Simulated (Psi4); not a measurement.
**BLYP/6-31G(d) (spherical functions) run of Si2NH6Cl (SMILES N[SiH]([SiH3])Cl)**

What is the energy change on altering one bond length of Si2NH6Cl at BLYP/6-31G* (spherical functions)? 

Program for the calculation: Psi4 1.11.

### Step 1. The structure to begin with

The species is Si2NH6Cl (10 atoms), meant as a singlet with charge 0. SMILES: `N[SiH]([SiH3])Cl`. The shape is that of a PBE0-D4/def2-TZVP optimisation. This is one conformer, not always the lowest.

Bond lengths: N1–Si2 1.706 Å, Si2–Si3 2.336 Å, Si2–Cl4 2.083 Å, N1–H5 1.008 Å, N1–H6 1.008 Å, Si2–H7 1.482 Å, Si3–H8 1.486 Å, Si3–H9 1.489 Å, Si3–H10 1.488 Å. Some angles: N1–Si2–Si3 109.4°, N1–Si2–Cl4 114.5°, Si3–Si2–Cl4 106.1°, N1–Si2–H7 107.1°, Si3–Si2–H7 114.7°, Cl4–Si2–H7 105.1°, Si2–N1–H5 120.5°, Si2–N1–H6 120.3°, Si2–Si3–H8 110.2°, Si2–Si3–H9 108.8°.

### Step 2. The energy at BLYP/6-31G(d) (spherical functions)

The input, job.dat:

```
memory 2200 MB

molecule molecule1 {
  0 1
  N     -0.500400     1.640400    -0.476600
  Si    -0.088700     0.024400    -0.834700
  Si     0.678000    -1.030800     1.103600
  Cl    -1.669600    -1.135800    -1.538400
  H     -1.066800     1.857300     0.327900
  H     -0.657600     2.302300    -1.220500
  H      0.889100     0.060000    -1.948200
  H      0.872200    -2.482600     0.855100
  H     -0.336100    -0.853800     2.179500
  H      1.962900    -0.432600     1.555400
  symmetry c1
  no_reorient
  no_com
}

set globals {
  puream true
  e_convergence 1e-09
  d_convergence 1e-08
  scf_type pk
  dft_radial_points 99
  dft_spherical_points 590
}

e, wfn = energy("blyp/6-31G*", return_wfn=True)
oeprop(wfn, "MULLIKEN_CHARGES", "WIBERG_LOWDIN_INDICES", "DIPOLE", title="BLYP")
print_variables()
```

Command:

```
$ psi4 job.dat job.out -n 1
```

job.out:

```text
[...]
  Running in c1 symmetry.
[...]
  Nuclear repulsion =  274.285791659090762
[...]
  Multiplicity = 1
[...]
  Nalpha       = 29
  Nbeta        = 29
[...]
    Number of basis functions: 80
[...]
   @RKS iter   1: -1097.11663558821215    5.57634e-04   1.10787e-02 ADIIS/DIIS
[...]
   @RKS iter  12: -1097.49932456625561   -5.45697e-12   6.79816e-09 DIIS
[...]
    Orbital Energies [Eh]
    ---------------------
    Doubly Occupied:
       1A   -100.702513     2A    -65.507274     3A    -65.460999
       4A    -14.016276     5A     -9.149518     6A     -6.979426
       7A     -6.973285     8A     -6.973017     9A     -5.085677
      10A     -5.049617    11A     -3.506350    12A     -3.503765
      13A     -3.502905    14A     -3.467734    15A     -3.467620
      16A     -3.467537    17A     -0.782951    18A     -0.728005
      19A     -0.504751    20A     -0.461616    21A     -0.449052
      22A     -0.367759    23A     -0.333957    24A     -0.309522
      25A     -0.307121    26A     -0.293705    27A     -0.267134
      28A     -0.240887    29A     -0.226844
[...]
  @RKS Final Energy: -1097.49932456625561
   => Energetics <=
    Nuclear Repulsion Energy =            274.2857916590907621
    One-Electron Energy =               -2062.8658294907445452
    Two-Electron Energy =                 770.3508446750192888
    DFT Exchange-Correlation Energy =     -79.2701314096210723
    Empirical Dispersion Energy =           0.0000000000000000
    VV10 Nonlocal Energy =                  0.0000000000000000
    Total Energy =                      -1097.4993245662556092
[...]
 Multipole Moments:
 ------------------------------------------------------------------------------------
     Multipole            Electronic (a.u.)      Nuclear  (a.u.)        Total (a.u.)
 ------------------------------------------------------------------------------------
 L = 1.  Multiply by 2.5417464519 to convert [e a0] to [Debye]
 Dipole X            :         41.6426933          -41.5212514            0.1214419
 Dipole Y            :         41.4255947          -40.5625933            0.8630014
 Dipole Z            :         45.5662547          -45.3065618            0.2596929
 Magnitude           :                                                    0.9093733
[...]
  Mulliken Charges: (a.u.)
   Center  Symbol    Alpha    Beta     Spin     Total
       1     N     3.88166  3.88166  0.00000 -0.76332
       2    SI     6.78070  6.78070  0.00000  0.43860
       3    SI     6.96107  6.96107  0.00000  0.07786
       4    CL     8.62287  8.62287  0.00000 -0.24574
       5     H     0.34019  0.34019  0.00000  0.31962
       6     H     0.33798  0.33798  0.00000  0.32405
       7     H     0.52227  0.52227  0.00000 -0.04454
       8     H     0.51535  0.51535  0.00000 -0.03069
       9     H     0.51867  0.51867  0.00000 -0.03735
      10     H     0.51925  0.51925  0.00000 -0.03849
[...]
```

It took 11 s on 1 thread of Intel Xeon 6975P-C (Granite Rapids), shared host; peak memory 1.3 GiB.

### Step 3. The distorted shape, same level

The input, run.py:

```python
import psi4

psi4.set_memory('2200 MB')
psi4.set_num_threads(1)
psi4.set_output_file('run.log', False)

molecule = psi4.geometry("""
0 1
N     -0.597501     2.366308    -0.352349
Si    -0.185801     0.750308    -0.710449
Si     0.580899    -0.304892     1.227851
Cl    -1.766701    -0.409892    -1.414149
H     -1.163901     2.583208     0.452151
H     -0.754701     3.028208    -1.096249
H      0.791999     0.785908    -1.823949
H      0.872200    -2.482600     0.855100
H     -0.433201    -0.127892     2.303751
H      1.865799     0.293308     1.679651
symmetry c1
""")

psi4.set_options({
    'basis': '6-31G*',
    'puream': True,
    'e_convergence': 1e-09,
    'd_convergence': 1e-08,
    'scf_type': 'pk',
    'dft_radial_points': 99,
    'dft_spherical_points': 590,
})

energy_value, wavefunction = psi4.energy('BLYP', return_wfn=True)
psi4.oeprop(wavefunction, 'MULLIKEN_CHARGES', 'QUADRUPOLE', 'LOWDIN_CHARGES', title='BLYP')
print(f'BLYP energy: {energy_value:.10f} Eh')
```

Command:

```
$ python run.py
```

run.log, shortened:

```text
[...]
  Running in c1 symmetry.
[...]
  Nuclear repulsion =  271.850120468950649
[...]
  Multiplicity = 1
[...]
  Nalpha       = 29
  Nbeta        = 29
[...]
    Number of basis functions: 80
[...]
   @RKS iter   1: -1097.02653360288650   -2.22351e-02   1.12604e-02 DIIS/ADIIS
[...]
   @RKS iter  13: -1097.43353265331939   -8.64020e-12   6.23303e-09 DIIS
[...]
  @RKS Final Energy: -1097.43353265331939
   => Energetics <=
    Nuclear Repulsion Energy =            271.8501204689506494
    One-Electron Energy =               -2057.5184794085553222
    Two-Electron Energy =                 767.3896766813486465
    DFT Exchange-Correlation Energy =     -79.1548503950631783
    Empirical Dispersion Energy =           0.0000000000000000
    VV10 Nonlocal Energy =                  0.0000000000000000
    Total Energy =                      -1097.4335326533193893
[...]
 Multipole Moments:
 ------------------------------------------------------------------------------------
     Multipole            Electronic (a.u.)      Nuclear  (a.u.)        Total (a.u.)
 ------------------------------------------------------------------------------------
 L = 1.  Multiply by 2.5417464519 to convert [e a0] to [Debye]
 Dipole X            :         -5.1862648            5.2107493            0.0244845
 Dipole Y            :         -1.4054856            2.6888555            1.2833700
 Dipole Z            :         -4.8726878            5.1351341            0.2624464
 Magnitude           :                                                    1.3101588
 L = 2.  Multiply by 1.3450342976 to convert [e a0^2] to [Debye ang]
 Quadrupole XX       :       -233.2141732          195.8172731          -37.3969001
 Quadrupole XY       :         -6.0806202            4.5034180           -1.5772022
[...]
  Mulliken Charges: (a.u.)
   Center  Symbol    Alpha    Beta     Spin     Total
       1     N     3.88158  3.88158  0.00000 -0.76315
       2    SI     6.77621  6.77621  0.00000  0.44758
       3    SI     6.95978  6.95978  0.00000  0.08045
       4    CL     8.61839  8.61839  0.00000 -0.23677
       5     H     0.33932  0.33932  0.00000  0.32136
       6     H     0.33606  0.33606  0.00000  0.32788
       7     H     0.51959  0.51959  0.00000 -0.03917
       8     H     0.53894  0.53894  0.00000 -0.07788
       9     H     0.51488  0.51488  0.00000 -0.02977
      10     H     0.51526  0.51526  0.00000 -0.03052
[...]
```

The script printed:

```text
BLYP energy: -1097.4335326533 Eh
```

Wall time 12 s (1 thread of Intel Xeon 6975P-C (Granite Rapids), shared host); peak memory 1.3 GiB.

### Step 4. What came out

At BLYP/6-31G* (spherical functions):

```
                                                          quantity           value
                                         first shape: total energy  -1097.49932 Eh
                                        first shape: dipole moment          2.31 D
                                          first shape: HOMO energy        -6.17 eV
                                          first shape: LUMO energy        -0.44 eV
                                        first shape: HOMO–LUMO gap         5.73 eV
                                     distorted shape: total energy  -1097.43353 Eh
                                    distorted shape: dipole moment          3.33 D
                                      distorted shape: HOMO energy        -6.28 eV
                                      distorted shape: LUMO energy        -2.22 eV
                                    distorted shape: HOMO–LUMO gap         4.05 eV
energy change with the Si3–H8 bond stretched from 1.486 to 2.228 Å        1.790 eV
```

In words: With the Si3–H8 bond stretched from 1.486 to 2.228 Å the energy rises by 1.79 eV (173 kJ/mol). The first shape isn't relaxed at this level, so the change isn't measured from a minimum. Mulliken charges (first shape) run from -0.76 on N1 to +0.44 on Si2.
